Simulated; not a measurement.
# BeAu: the cost of one run

Method: DFT PBE, scalar-relativistic, plane waves, PAW.

### 1 The structure to begin with

It takes space group P2_13 (No. 198, cubic). Conventional cell: a = 4.668 Å, b = 4.668 Å, c = 4.668 Å, α = 90.00°, β = 90.00°, γ = 90.00°. Around Be (site symmetry 3) lie 7 Au at 2.47 to 2.53 Å. Au (site symmetry 3) has 7 Be at 2.47 to 2.53 Å as nearest neighbours.

Structure file:

```cif
data_structure
_symmetry_space_group_name_H-M 'P 1'
_symmetry_Int_Tables_number 1
_cell_length_a 4.6680
_cell_length_b 4.6680
_cell_length_c 4.6680
_cell_angle_alpha 90.000
_cell_angle_beta 90.000
_cell_angle_gamma 90.000
_cell_volume 101.72
loop_
_atom_site_label
_atom_site_type_symbol
_atom_site_fract_x
_atom_site_fract_y
_atom_site_fract_z
_atom_site_occupancy
Be1 Be 0.84400 0.84400 0.84400 1
Be2 Be 0.65600 0.15600 0.34400 1
Be3 Be 0.34400 0.65600 0.15600 1
Be4 Be 0.15600 0.34400 0.65600 1
Au1 Au 0.15000 0.15000 0.15000 1
Au2 Au 0.35000 0.85000 0.65000 1
Au3 Au 0.65000 0.35000 0.85000 1
Au4 Au 0.85000 0.65000 0.35000 1
```

### 2 Relaxing cell and atoms

Input file input.yaml:

```yaml
crystal:
  lattice:
    - [4.668, 0.0, 0.0]
    - [0.0, 4.668, 0.0]
    - [0.0, 0.0, 4.668]
  atoms:
    - { symbol: Be, position: [0.844, 0.844, 0.844] }
    - { symbol: Be, position: [0.656, 0.156, 0.344] }
    - { symbol: Be, position: [0.344, 0.656, 0.156] }
    - { symbol: Be, position: [0.156, 0.344, 0.656] }
    - { symbol: Au, position: [0.15, 0.15, 0.15] }
    - { symbol: Au, position: [0.35, 0.85, 0.65] }
    - { symbol: Au, position: [0.65, 0.35, 0.85] }
    - { symbol: Au, position: [0.85, 0.65, 0.35] }
basis:
  ecutwfc: 420
  ecutrho_ratio: 4
kpoints:
  mp_grid: { grid: [8, 8, 8] }
hamiltonian:
  xc: pbe
scf:
  occupations: { method: gaussian, width: 0.05 }
output:
  forces: true
  stress: true
  eigenvalues: true
relax:
  f_tol: 0.01
  max_steps: 60
  cell: { stress_tol: 0.04 }
```

The run is started by

```bash
$ dft run input.yaml --threads 2 --pin off --max-ram 5120MiB --backend cpu --events-out ev --progress --plain --runs-dir out
```

What time and memory should one allow on 2 threads of Intel Xeon Platinum 8375C at 2.90GHz (Ice Lake), shared host?

About 60 s, with a peak of 0.52 GiB.
